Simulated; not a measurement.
# Ba2B: one candidate structure, part 2 of 4

Where does Ba2B go from the start given, anti-quartz type (P3_121, No. 152)?

DFT PBE, scalar-relativistic, plane waves, PAW. Earlier steps stand in the parts before.

### 3 Rough relaxation on the coarse mesh (candidate A)

Contents of input.yaml:

```yaml
crystal:
  lattice:
    - [6.8473504902, 0.0, 0.0]
    - [-3.4236752451, 5.9299794731, 0.0]
    - [0.0, 0.0, 7.5330630086]
  atoms:
    - { symbol: Ba, position: [0.415, 0.272, 0.213] }
    - { symbol: Ba, position: [0.728, 0.143, 0.5463333333] }
    - { symbol: Ba, position: [0.857, 0.585, 0.8796666667] }
    - { symbol: Ba, position: [0.272, 0.415, 0.787] }
    - { symbol: Ba, position: [0.143, 0.728, 0.4536666667] }
    - { symbol: Ba, position: [0.585, 0.857, 0.1203333333] }
    - { symbol: B, position: [0.465, 0.0, 0.3333333333] }
    - { symbol: B, position: [0.0, 0.465, 0.6666666667] }
    - { symbol: B, position: [0.535, 0.535, 0.0] }
basis:
  ecutwfc: 420
kpoints:
  mp_grid: { grid: [3, 3, 2] }
hamiltonian:
  xc: pbe
scf:
  occupations: { method: gaussian, width: 0.1 }
  lower_state_search: "off"
output:
  forces: true
  stress: true
  eigenvalues: true
relax:
  adjacent_minimum: "off"
  f_tol: 0.04
  max_steps: 70
  cell: { stress_tol: 0.4 }
```

The run is started by

```bash
$ dft run input.yaml --threads 1 --pin off --max-ram 2560MiB --backend cpu --events-out ev --progress --plain --runs-dir out
```

The log of the run:

```text
Warning: RAYON_NUM_THREADS=1 ignored (pool sized by the plan → 1); use --threads N
Engine: dft, x86_64-unknown-linux-gnu
Pseudopotentials: kind: paw
Pseudopotential: Ba, paw, valence charge 10, recommended cutoff 420 eV (normal), Ba.paw
Pseudopotential: B, paw, valence charge 3, recommended cutoff 420 eV (normal), B.paw
Functional definition: PBE
  parameter kappa = 0.804
  parameter beta = 0.06672455060314922
  exchange = pbe_x(kappa = kappa, mu = beta*pi^2/3)
  correlation = pbe_c(beta = beta)
Crystal: 9 atoms, lattice volume = 305.877 Å³
Basis set: ecut = 420 eV, 5965 PW (Γ), exchange–correlation on 96×96×108 points (8 copies of the dense FFT grid, shifted against one another)
Bands: 44, of which v1, the nominal top of the filled ones, is band 35 counted from 1 (34 counted from 0)
Symmetry: 6 space group operations
Space group: P3121 (ITA 152), of the structure as read, at distance tolerance 6.7e-5 Å
k-points: 6 of 18 (time reversal used)
Non-local potential: Ba, projectors of the file, l = 0: 3, l = 1: 2, l = 2: 2, l = 3: 2
Non-local potential: B, projectors of the file, l = 0: 2, l = 1: 2, l = 2: 1
PAW form: soft (Blöchl's): semilocal exchange-correlation on the pseudo side does not see the compensation charge
PAW one-centre angular grid: Ba, 194 points (default); XC on 64 Gauss nodes
PAW one-centre angular grid: B, 110 points (default); XC on 64 Gauss nodes
Initial density: superposition of atomic densities (neutral atoms: chi_scale 0, normalization atom), corrected by the library's trained network
Initial wavefunctions: pseudopotential atomic-orbital guess
Functional: x = pbe(κ = 0.804, μ = 0.2195149727645171), c = pbe(β = 0.06672455060314922)
SCF iter   1: F=—  HF=-36146.732512 eV  |F-HF|=—  |Δ(HF+E_count)|=         —  Δρ=7.81e-3  dr2=2.53e-1  ethr=1.77e-3  ⟨swp⟩=10.5  Hψ=1501  notcnv=0
preconditioner: auto → Resta (q_TF=auto, 2.129 Å⁻¹)  ε∞=3.5  [insulator: Δε(μ)=0.144 eV  Ē_g=10.223 eV  σ=0.100 eV  W_gap=0.64  n_scr=58 (ndim 8)  ℏωp=16.0 eV  f_vac=0.000  D(μ)=8.18/eV (n_scr^D=58)  ε∞_Penn≈3.5]
SCF iter   2: F=—  HF=-36146.685866 eV  |F-HF|=—  |Δ(HF+E_count)|=   4.66e-2  Δρ=3.87e-3  dr2=6.05e-2  ethr=3.67e-4  ⟨swp⟩=2.3  Hψ=408  notcnv=0  defer=4
SCF iter   3: F=—  HF=-36146.677719 eV  |F-HF|=—  |Δ(HF+E_count)|=   8.15e-3  Δρ=5.41e-4  dr2=1.17e-3  ethr=8.77e-5  ⟨swp⟩=2.7  Hψ=422  notcnv=0  defer=4
SCF iter   4: F=—  HF=-36146.678231 eV  |F-HF|=—  |Δ(HF+E_count)|=   5.12e-4  Δρ=1.21e-4  dr2=7.89e-5  ethr=1.69e-6  ⟨swp⟩=2.8  Hψ=485  notcnv=0  defer=4
SCF iter   5: F=—  HF=-36146.678254 eV  |F-HF|=—  |Δ(HF+E_count)|=   2.36e-5  Δρ=3.58e-5  dr2=7.74e-6  ethr=1.14e-7  ⟨swp⟩=2.5  Hψ=443  notcnv=0  defer=4
SCF iter   6: F=—  HF=-36146.678256 eV  |F-HF|=—  |Δ(HF+E_count)|=   2.21e-6  Δρ=7.85e-6  dr2=3.06e-7  ethr=1.12e-8  ⟨swp⟩=2.3  Hψ=439  notcnv=0  defer=6
SCF iter   7: F=-36146.678257 eV  HF=-36146.678257 eV  |F-HF|=7.71e-9  |Δ(HF+E_count)|=   1.31e-7  Δρ=2.17e-6  dr2=3.51e-8  ethr=1.45e-10  ⟨swp⟩=13.3  Hψ=1540  notcnv=0
SCF 1 converged in 7 iterations: F = -36146.678257 eV  dr2 = 3.51e-8
relax step   1: F+E_penalty+E_count = -36146.67825660 eV  Δ(F+E_penalty+E_count) = +0.000e0 eV  max|allowed force component| = 2.265e0 eV/Å  Δτ_max = 0.0000 Å  P = +18.331 GPa  Ω = 305.877 Å³  (7 SCF iters, dr2 threshold 1.00e-7 eV, accepted)
Crystal: 9 atoms, lattice volume = 351.931 Å³
Basis set: ecut = 420 eV, 6861 PW (Γ), exchange–correlation on 96×96×108 points (8 copies of the dense FFT grid, shifted against one another)
Initial density: handed on by an earlier stage of this run
Initial wavefunctions: those handed on with the density
SCF iter   1: F=—  HF=-36154.924594 eV  |F-HF|=—  |Δ(HF+E_count)|=         —  Δρ=2.83e-2  dr2=9.78e0  ethr=3.10e-3  ⟨swp⟩=10.7  Hψ=1500  notcnv=0
preconditioner: auto → Kerker (q_TF=auto, 2.079 Å⁻¹)  [metal: Δε(μ)=0.066 eV  Ē_g=10.003 eV  σ=0.100 eV  W_gap=0.35  n_scr=58 (ndim 8)  ℏωp=14.9 eV  f_vac=0.000  D(μ)=12.01/eV (n_scr^D=84)]
SCF iter   2: F=—  HF=-36153.269557 eV  |F-HF|=—  |Δ(HF+E_count)|=    1.66e0  Δρ=7.84e-3  dr2=8.16e-1  ethr=3.10e-3  ⟨swp⟩=4.2  Hψ=517  notcnv=0  defer=11
SCF iter   3: F=—  HF=-36153.158643 eV  |F-HF|=—  |Δ(HF+E_count)|=   1.11e-1  Δρ=3.01e-3  dr2=5.59e-2  ethr=1.18e-3  ⟨swp⟩=3.5  Hψ=515  notcnv=0  defer=11
SCF iter   4: F=—  HF=-36153.152305 eV  |F-HF|=—  |Δ(HF+E_count)|=   6.34e-3  Δρ=9.99e-4  dr2=1.43e-2  ethr=8.10e-5  ⟨swp⟩=2.0  Hψ=408  notcnv=0  defer=11
SCF iter   5: F=—  HF=-36153.150560 eV  |F-HF|=—  |Δ(HF+E_count)|=   1.74e-3  Δρ=2.06e-4  dr2=2.93e-4  ethr=2.08e-5  ⟨swp⟩=2.2  Hψ=332  notcnv=0  defer=11
SCF iter   6: F=—  HF=-36153.150708 eV  |F-HF|=—  |Δ(HF+E_count)|=   1.47e-4  Δρ=6.83e-5  dr2=3.70e-5  ethr=4.25e-7  ⟨swp⟩=2.0  Hψ=472  notcnv=0  defer=11
SCF iter   7: F=—  HF=-36153.150720 eV  |F-HF|=—  |Δ(HF+E_count)|=   1.21e-5  Δρ=3.00e-5  dr2=8.95e-6  ethr=5.36e-8  ⟨swp⟩=2.7  Hψ=451  notcnv=0  defer=11
SCF iter   8: F=-36153.150720 eV  HF=-36153.150720 eV  |F-HF|=1.54e-7  |Δ(HF+E_count)|=   9.62e-8  Δρ=7.74e-6  dr2=4.72e-7  ethr=1.30e-9  ⟨swp⟩=15.2  Hψ=1790  notcnv=0
SCF 2 converged in 8 iterations: F = -36153.150720 eV  dr2 = 4.72e-7
relax step   2: F+E_penalty+E_count = -36153.15071996 eV  Δ(F+E_penalty+E_count) = -6.472e0 eV  max|allowed force component| = 1.754e0 eV/Å  Δτ_max = 0.1733 Å  P = +9.719 GPa  Ω = 351.931 Å³  energy of the carried Pulay correction = -5.927e-3 eV  (8 SCF iters, dr2 threshold 9.00e-7 eV, accepted)
Crystal: 9 atoms, lattice volume = 383.663 Å³
Basis set: ecut = 420 eV, 7551 PW (Γ), exchange–correlation on 96×96×108 points (8 copies of the dense FFT grid, shifted against one another)
SCF iter   1: F=—  HF=-36157.485586 eV  |F-HF|=—  |Δ(HF+E_count)|=         —  Δρ=2.32e-2  dr2=8.04e0  ethr=3.10e-3  ⟨swp⟩=10.5  Hψ=1599  notcnv=0
preconditioner: auto → Kerker (q_TF=auto, 2.050 Å⁻¹)  [metal: Δε(μ)=0.057 eV  Ē_g=9.970 eV  σ=0.100 eV  W_gap=0.31  n_scr=58 (ndim 8)  ℏωp=14.3 eV  f_vac=0.000  D(μ)=12.63/eV (n_scr^D=84)]
SCF iter   2: F=—  HF=-36156.401952 eV  |F-HF|=—  |Δ(HF+E_count)|=    1.08e0  Δρ=9.09e-3  dr2=1.25e0  ethr=3.10e-3  ⟨swp⟩=4.0  Hψ=480  notcnv=0  defer=10
SCF iter   3: F=—  HF=-36156.242624 eV  |F-HF|=—  |Δ(HF+E_count)|=   1.59e-1  Δρ=1.86e-3  dr2=2.07e-2  ethr=1.81e-3  ⟨swp⟩=3.5  Hψ=411  notcnv=0  defer=12
SCF iter   4: F=—  HF=-36156.250031 eV  |F-HF|=—  |Δ(HF+E_count)|=   7.41e-3  Δρ=7.19e-4  dr2=4.80e-3  ethr=3.00e-5  ⟨swp⟩=2.2  Hψ=483  notcnv=0  defer=12
SCF iter   5: F=—  HF=-36156.249854 eV  |F-HF|=—  |Δ(HF+E_count)|=   1.77e-4  Δρ=1.81e-4  dr2=4.35e-4  ethr=6.96e-6  ⟨swp⟩=2.0  Hψ=416  notcnv=0  defer=12
SCF iter   6: F=—  HF=-36156.249970 eV  |F-HF|=—  |Δ(HF+E_count)|=   1.16e-4  Δρ=6.68e-5  dr2=6.16e-5  ethr=6.31e-7  ⟨swp⟩=2.2  Hψ=380  notcnv=0  defer=12
SCF iter   7: F=—  HF=-36156.249982 eV  |F-HF|=—  |Δ(HF+E_count)|=   1.21e-5  Δρ=2.86e-5  dr2=8.96e-6  ethr=8.93e-8  ⟨swp⟩=2.7  Hψ=432  notcnv=0  defer=12
SCF iter   8: F=-36156.249982 eV  HF=-36156.249982 eV  |F-HF|=8.29e-8  |Δ(HF+E_count)|=   3.39e-7  Δρ=7.53e-6  dr2=6.33e-7  ethr=1.30e-9  ⟨swp⟩=15.3  Hψ=1983  notcnv=0
SCF 3 converged in 8 iterations: F = -36156.249982 eV  dr2 = 6.33e-7
relax step   3: F+E_penalty+E_count = -36156.24998193 eV  Δ(F+E_penalty+E_count) = -3.099e0 eV  max|allowed force component| = 8.195e-1 eV/Å  Δτ_max = 0.1948 Å  P = +4.516 GPa  Ω = 383.663 Å³  energy of the carried Pulay correction = -9.555e-3 eV  (8 SCF iters, dr2 threshold 9.00e-7 eV, accepted)
[... from here on, the SCF cycles and remarks between the steps are left out ...]
relax step   4: F+E_penalty+E_count = -36157.49385245 eV  Δ(F+E_penalty+E_count) = -1.244e0 eV  max|allowed force component| = 2.763e-1 eV/Å  Δτ_max = 0.1944 Å  P = +1.232 GPa  Ω = 417.374 Å³  energy of the carried Pulay correction = -1.307e-2 eV  (9 SCF iters, dr2 threshold 9.00e-7 eV, accepted)
relax step   5: F+E_penalty+E_count = -36157.83696444 eV  Δ(F+E_penalty+E_count) = -3.431e-1 eV  max|allowed force component| = 1.229e-1 eV/Å  Δτ_max = 0.1948 Å  P = -0.033 GPa  Ω = 430.476 Å³  energy of the carried Pulay correction = -1.434e-2 eV  (8 SCF iters, dr2 threshold 9.00e-7 eV, accepted)
relax step   6: F+E_penalty+E_count = -36158.08148454 eV  Δ(F+E_penalty+E_count) = -2.445e-1 eV  max|allowed force component| = 8.016e-2 eV/Å  Δτ_max = 0.2000 Å  P = -0.332 GPa  Ω = 408.831 Å³  energy of the carried Pulay correction = -1.221e-2 eV  (8 SCF iters, dr2 threshold 9.00e-7 eV, accepted)
relax step   7: F+E_penalty+E_count = -36158.21904596 eV  Δ(F+E_penalty+E_count) = -1.376e-1 eV  max|allowed force component| = 4.345e-2 eV/Å  Δτ_max = 0.1599 Å  P = -0.263 GPa  Ω = 381.869 Å³  energy of the carried Pulay correction = -9.358e-3 eV  (7 SCF iters, dr2 threshold 6.07e-7 eV, accepted)
relax step   8: F+E_penalty+E_count = -36158.26557842 eV  Δ(F+E_penalty+E_count) = -4.653e-2 eV  max|allowed force component| = 4.070e-2 eV/Å  Δτ_max = 0.1943 Å  P = +0.143 GPa  Ω = 346.503 Å³  energy of the carried Pulay correction = -5.272e-3 eV  (8 SCF iters, dr2 threshold 1.18e-7 eV, accepted)
relax step   9: F+E_penalty+E_count = -36158.27709415 eV  Δ(F+E_penalty+E_count) = -1.152e-2 eV  max|allowed force component| = 5.299e-2 eV/Å  Δτ_max = 0.0469 Å  P = -0.009 GPa  Ω = 352.705 Å³  energy of the carried Pulay correction = -6.020e-3 eV  (6 SCF iters, dr2 threshold 4.29e-7 eV, accepted)
relax step  10: F+E_penalty+E_count = -36158.28516032 eV  Δ(F+E_penalty+E_count) = -8.066e-3 eV  max|allowed force component| = 6.249e-2 eV/Å  Δτ_max = 0.0267 Å  P = +0.037 GPa  Ω = 352.049 Å³  energy of the carried Pulay correction = -5.942e-3 eV  (6 SCF iters, dr2 threshold 1.75e-7 eV, accepted)
relax step  11: F+E_penalty+E_count = -36158.31015317 eV  Δ(F+E_penalty+E_count) = -2.499e-2 eV  max|allowed force component| = 9.273e-2 eV/Å  Δτ_max = 0.0539 Å  P = +0.083 GPa  Ω = 344.414 Å³  energy of the carried Pulay correction = -5.017e-3 eV  (6 SCF iters, dr2 threshold 2.44e-7 eV, accepted)
relax step  12: F+E_penalty+E_count = -36158.33335388 eV  Δ(F+E_penalty+E_count) = -2.320e-2 eV  max|allowed force component| = 1.069e-1 eV/Å  Δτ_max = 0.0571 Å  P = +0.073 GPa  Ω = 337.014 Å³  energy of the carried Pulay correction = -4.100e-3 eV  (6 SCF iters, dr2 threshold 5.37e-7 eV, accepted)
relax step  13: F+E_penalty+E_count = -36158.37720147 eV  Δ(F+E_penalty+E_count) = -4.385e-2 eV  max|allowed force component| = 9.004e-2 eV/Å  Δτ_max = 0.0995 Å  P = +0.068 GPa  Ω = 325.820 Å³  energy of the carried Pulay correction = -2.672e-3 eV  (7 SCF iters, dr2 threshold 7.14e-7 eV, accepted)
relax step  14: F+E_penalty+E_count = -36158.36577472 eV  Δ(F+E_penalty+E_count) = +1.143e-2 eV  max|allowed force component| = 8.637e-2 eV/Å  Δτ_max = 0.1378 Å  P = -0.148 GPa  Ω = 322.138 Å³  energy of the carried Pulay correction = -2.192e-3 eV  (8 SCF iters, dr2 threshold 5.07e-7 eV, rejected (line search))
relax step  15: F+E_penalty+E_count = -36158.38667829 eV  Δ(F+E_penalty+E_count) = -9.477e-3 eV  max|allowed force component| = 4.894e-2 eV/Å  Δτ_max = 0.0739 Å  P = +0.075 GPa  Ω = 324.596 Å³  energy of the carried Pulay correction = -2.513e-3 eV  (9 SCF iters, accepted)
relax step  16: F+E_penalty+E_count = -36158.39005726 eV  Δ(F+E_penalty+E_count) = -3.379e-3 eV  max|allowed force component| = 4.121e-3 eV/Å  Δτ_max = 0.0232 Å  P = -0.020 GPa  Ω = 323.985 Å³  energy of the carried Pulay correction = -2.434e-3 eV  (7 SCF iters, dr2 threshold 1.50e-7 eV, accepted)
Basis set: ecut = 420 eV, 6307 PW (Γ), exchange–correlation on 96×96×100 points (8 copies of the dense FFT grid, shifted against one another)
Initial wavefunctions: pseudopotential atomic-orbital guess (no wavefunctions were taken with the density)
iter 1 solved again at ethr=1.92e-6 eV; its pass at ethr=3.10e-3 eV (dr2=1.32e-3 eV) is discarded
SCF iter   1: F=—  HF=-36158.393151 eV  |F-HF|=—  |Δ(HF+E_count)|=         —  Δρ=5.20e-5  dr2=2.00e-6  ethr=1.92e-6  ⟨swp⟩=3.5  Hψ=2214  notcnv=0
eigensolver tolerance schedule: the retry pair's looser diagonalisation over-reported the residual by 660.96 of it (diagonalisation noise at 0.69 of the residual, at the tolerance the schedule requests for it); recorded, not acted on — ethr = c·dr2/N_el stays at c = 1.0e-1
preconditioner: auto → Kerker (q_TF=auto, 2.108 Å⁻¹)  [metal: Δε(μ)=0.051 eV  Ē_g=10.071 eV  σ=0.100 eV  W_gap=0.27  n_scr=58 (ndim 8)  ℏωp=15.6 eV  f_vac=0.000  D(μ)=13.29/eV (n_scr^D=108)]
SCF iter   2: F=—  HF=-36158.393179 eV  |F-HF|=—  |Δ(HF+E_count)|=   2.79e-5  Δρ=2.78e-5  dr2=2.95e-7  ethr=2.89e-9  ⟨swp⟩=2.8  Hψ=493  notcnv=0
SCF iter   3: F=—  HF=-36158.393185 eV  |F-HF|=—  |Δ(HF+E_count)|=   5.54e-6  Δρ=5.68e-6  dr2=2.33e-8  ethr=4.27e-10  ⟨swp⟩=2.3  Hψ=436  notcnv=0
iter 4 did not close the SCF: its close was put off for the readings that it lacked (scf_convergence_deferred on its scf_iter line)
SCF iter   4: F=-36158.393185 eV  HF=-36158.393185 eV  |F-HF|=6.48e-10  |Δ(HF+E_count)|=   2.05e-7  Δρ=4.39e-7  dr2=1.70e-9  ethr=3.38e-11  ⟨swp⟩=2.5  Hψ=451  notcnv=0
iter 5 did not close the SCF: its close was put off for the readings that it lacked (scf_convergence_deferred on its scf_iter line)
SCF iter   5: F=-36158.393185 eV  HF=-36158.393185 eV  |F-HF|=1.24e-10  |Δ(HF+E_count)|=  3.64e-11  Δρ=1.32e-7  dr2=2.06e-10  ethr=2.46e-12  ⟨swp⟩=2.0  Hψ=311  notcnv=0
SCF iter   6: F=-36158.393185 eV  HF=-36158.393185 eV  |F-HF|=1.46e-11  |Δ(HF+E_count)|=  3.64e-11  Δρ=2.72e-8  dr2=7.82e-12  ethr=1.00e-12  ⟨swp⟩=4.0  Hψ=893  notcnv=0
SCF 17 converged in 6 iterations: F = -36158.393185 eV  dr2 = 7.82e-12
relax step  17: F+E_penalty+E_count = -36158.39318476 eV  Δ(F+E_penalty+E_count) = -3.128e-3 eV  max|allowed force component| = 4.218e-3 eV/Å  Δτ_max = 0.0000 Å  P = -0.014 GPa  Ω = 323.985 Å³  stress off target by 2.01e-2 GPa  SCF on the basis re-selected at this cell (its energy is not comparable with the rows above)  (6 SCF iters)
basis re-selected at this cell: Δ(F+E_penalty+E_count) = -3.128e-3 eV, ΔP = +0.006 GPa vs the last step (what re-selecting the basis moved, of the pressure what is left beyond the Pulay correction that the steps carried, after the strain that the cell walked since its last selection, with what the two solves' SCF thresholds leave and, on support functions, any second-order correction that the steps lacked; it is no measure of the basis error at this ecutwfc). The dense FFT grid was sized anew with the basis: this SCF ran on 48×48×50 points, the steps before it on 48×48×54, so part of this shift can come from that change (see relax.cell in the input reference). This SCF's stress stands 2.01e-2 GPa from its target on what of the cell is left free (relax.cell.stress_tol is 4.00e-1 GPa) and its largest allowed force component is 4.22e-3 eV/Å (relax.f_tol is 4.00e-2 eV/Å): within both
SCF converged after 6 iterations
Free energy (F): -36158.393185 eV
Harris-Foulkes:  -36158.393185 eV  (|F-HF|=1.46e-11)
Internal energy: -36158.326747 eV  (E = F + TS)
E sigma→0 (E₀):  -36158.359966 eV
Entropy (-TS):   -0.066438 eV (-7.382 meV/atom)
Fermi energy:    7.360690 eV
--- Per-component energies (eV) ---
  E_band       = -347.178280
  E_kinetic    = 1128.174883
  E_local      = -1938.783317  (includes V_loc(G=0)·N_el)
  E_nonlocal   = 386.198762
  E_hartree    = 607.119121
  E_xc         = -1093.966449
  E_vxc        = -914.439169  (∫ρ·V_xc dr)
  E_paw        = -31590.853860  (= ΣΔE_a)
  E_vpaw       = -222.567683  (= ΣTr[D̂ρ^β])
  E_aug_tail   = -0.000015  (compensation charges beyond the density's cutoff)
  E_ewald      = -3656.215870
  E_smearing   = -0.066438  (= −TS)
  E_closure    = 0.000000  (closes the sum)
  Σ components = -36158.393185   (vs F -36158.393185, Δ=0.00e0)
--- Forces (eV/Å), atoms counted from 1 ---
  atom   1  Ba     0.00318397     0.00292162    -0.00042538
  atom   2  Ba    -0.00412219     0.00129659    -0.00042538
  atom   3  Ba     0.00093822    -0.00421821    -0.00042538
  atom   4  Ba     0.00093822     0.00421821     0.00042538
  atom   5  Ba     0.00318397    -0.00292162     0.00042538
  atom   6  Ba    -0.00412219    -0.00129659     0.00042538
  atom   7  B     -0.00041304    -0.00000000     0.00000000
  atom   8  B      0.00020652    -0.00035770    -0.00000000
  atom   9  B      0.00020652     0.00035770     0.00000000
  max |Σ_I F_I| component: 1.28e-16 eV/Å
--- Stress (GPa, compression-positive) ---
       -0.011027      -0.000000      -0.000000
       -0.000000      -0.011027      -0.000000
        0.000000      -0.000000      -0.020055
  P = ⅓ Tr σ = -0.0140 GPa (-0.140 kbar)
--- Band table (eV; the first three rows and the last of 6) ---
  k-point 0: bands = ["-20.7721", "-20.6748", "-20.6748", "-20.6152", "-20.6152", "-20.5714", "-6.6220", "-6.6220", "-6.4702", "-6.3055", "-6.3055", "-6.1324", "-6.1079", "-5.8895", "-5.8895", "-5.8382", "-5.8382", "-5.7989", "-5.7790", "-5.6118", "-5.6118", "-5.4667", "-5.4667", "-5.4556", "1.8687", "2.6261", "2.6261", "6.3645", "6.3645", "6.6257", "7.1237", "7.1237", "7.2165", "7.2632", "7.2793", "7.2793", "7.4588", "7.7168", "7.7168", "8.7960", "8.7960", "8.8041", "9.3678", "9.3678"]
  k-point 1: bands = ["-20.7091", "-20.7091", "-20.6510", "-20.6213", "-20.6180", "-20.6180", "-6.6174", "-6.2755", "-6.2755", "-6.1741", "-6.1741", "-6.0779", "-6.0174", "-6.0174", "-6.0106", "-5.9670", "-5.9670", "-5.7603", "-5.7508", "-5.7508", "-5.6690", "-5.6156", "-5.6156", "-5.6132", "2.3670", "2.3670", "2.4578", "6.3433", "6.3433", "6.8891", "6.8891", "6.9464", "7.1497", "7.1497", "7.7368", "7.7485", "7.8589", "7.8589", "8.3972", "8.6075", "8.6075", "8.6858", "9.1890", "9.1890"]
  k-point 2: bands = ["-20.7469", "-20.6972", "-20.6848", "-20.6076", "-20.6053", "-20.5823", "-6.6832", "-6.6270", "-6.4945", "-6.3191", "-6.2392", "-6.0608", "-5.9840", "-5.9485", "-5.9390", "-5.8475", "-5.7950", "-5.7929", "-5.7302", "-5.7049", "-5.6339", "-5.4773", "-5.4745", "-5.4643", "2.1777", "2.5861", "2.6403", "6.0349", "6.3686", "6.4185", "6.5739", "6.7112", "7.0890", "7.1125", "7.3539", "7.4187", "7.6164", "7.8781", "7.9942", "8.4677", "8.7232", "9.0744", "9.2306", "9.4411"]
  k-point 5: bands = ["-20.7015", "-20.6647", "-20.6647", "-20.6387", "-20.6387", "-20.6189", "-6.4377", "-6.4377", "-6.4006", "-6.2118", "-6.1947", "-6.1947", "-5.9677", "-5.9677", "-5.9318", "-5.8327", "-5.8327", "-5.7908", "-5.7367", "-5.7101", "-5.7101", "-5.7016", "-5.6433", "-5.6433", "2.5339", "2.5339", "2.5954", "6.1200", "6.1200", "6.2793", "6.8246", "6.8246", "6.8306", "7.0319", "7.4058", "7.4058", "7.8966", "8.2235", "8.2235", "8.4982", "8.5243", "8.5243", "9.0603", "9.0603"]
--- Relaxed structure (16 steps of the walk, 15 accepted, 1 SCFs on fresh bases) ---
  F+E_penalty+E_count = -36158.39318476 eV   max|allowed force component| = 4.218e-3 eV/Å   (the final SCF, on the basis selected at the relaxed cell)
  cell:  # Å, volume = 323.9852 Å³
    - [7.1477743043335265, -1.111791452051188e-17, 1.2093379998793987e-17]
    - [-3.5738871521667632, 6.1901541280704775, -6.046689999396991e-18]
    - [1.3304444346534419e-17, 2.417457073147825e-32, 7.322389708294231]
  atoms:
    - { symbol: Ba, position: [0.29950971603068033, 0.37474015155485313, 0.25871815429909206] }
    - { symbol: Ba, position: [0.6252598484451468, -0.0752304355241728, 0.5920514876324253] }
    - { symbol: Ba, position: [1.0752304355241726, 0.7004902839693196, 0.9253848209657588] }
    - { symbol: Ba, position: [0.3747401515548532, 0.29950971603068033, 0.7412818457009083] }
    - { symbol: Ba, position: [-0.07523043552417263, 0.6252598484451469, 0.4079485123675747] }
    - { symbol: Ba, position: [0.7004902839693196, 1.0752304355241726, 0.07461517903424138] }
    - { symbol: B, position: [0.34855017107453595, 2.437787353567493e-18, 0.33333333333333337] }
    - { symbol: B, position: [-8.45076207512982e-17, 0.3485501710745358, 0.6666666666666669] }
    - { symbol: B, position: [0.6514498289254643, 0.6514498289254643, 5.879039514292249e-18] }
```

Wall time 77 s (1 thread of Intel Xeon 6975P-C (Granite Rapids), shared host); peak memory 0.52 GiB.

Relaxation path:

| step | energy from step 1 (eV/cell) | largest force component (eV/Å) | pressure (GPa) | volume (Å³) |
| --- | --- | --- | --- | --- |
| 1 | 0.0000 | 2.2647 | 18.33 | 305.88 |
| 2 | -6.4725 | 1.7543 | 9.72 | 351.93 |
| 3 | -9.5717 | 0.8195 | 4.52 | 383.66 |
| 4 | -10.8156 | 0.2763 | 1.23 | 417.37 |
| 5 | -11.1587 | 0.1229 | -0.03 | 430.48 |
| 6 | -11.4032 | 0.0802 | -0.33 | 408.83 |
| 7 | -11.5408 | 0.0434 | -0.26 | 381.87 |
| 8 | -11.5873 | 0.0407 | 0.14 | 346.50 |
| 9 | -11.5988 | 0.0530 | -0.01 | 352.71 |
| 10 | -11.6069 | 0.0625 | 0.04 | 352.05 |
| 11 | -11.6319 | 0.0927 | 0.08 | 344.41 |
| 12 | -11.6551 | 0.1069 | 0.07 | 337.01 |
| 13 | -11.6989 | 0.0900 | 0.07 | 325.82 |
| 14 | -11.6875 | 0.0864 | -0.15 | 322.14 |
| 15 | -11.7084 | 0.0489 | 0.08 | 324.60 |
| 16 | -11.7118 | 0.0041 | -0.02 | 323.99 |
| 17 | -11.7149 | 0.0042 | -0.01 | 323.99 |

Step 1 is the start. Step 17 repeats the geometry before it on a plane-wave basis chosen anew for that cell, so its energy need not be comparable with the rows above. Step 14 was tried and not accepted.

|  | before | after | change |
| --- | --- | --- | --- |
| a (Å) | 6.847 | 7.148 | +4.4 % |
| b (Å) | 6.847 | 7.148 | +4.4 % |
| c (Å) | 7.533 | 7.322 | -2.8 % |
| volume (Å³/atom) | 33.99 | 36.00 | +5.9 % |
| shortest distance (Å) | 2.239 | 2.921 | +30.5 % |
| space group (0.01 Å) | P3_121 | P3_121 | same |

Forces and stress were held to the start's 6 operations: a distortion of lower symmetry was not tested.

[end of part 2 of 4]
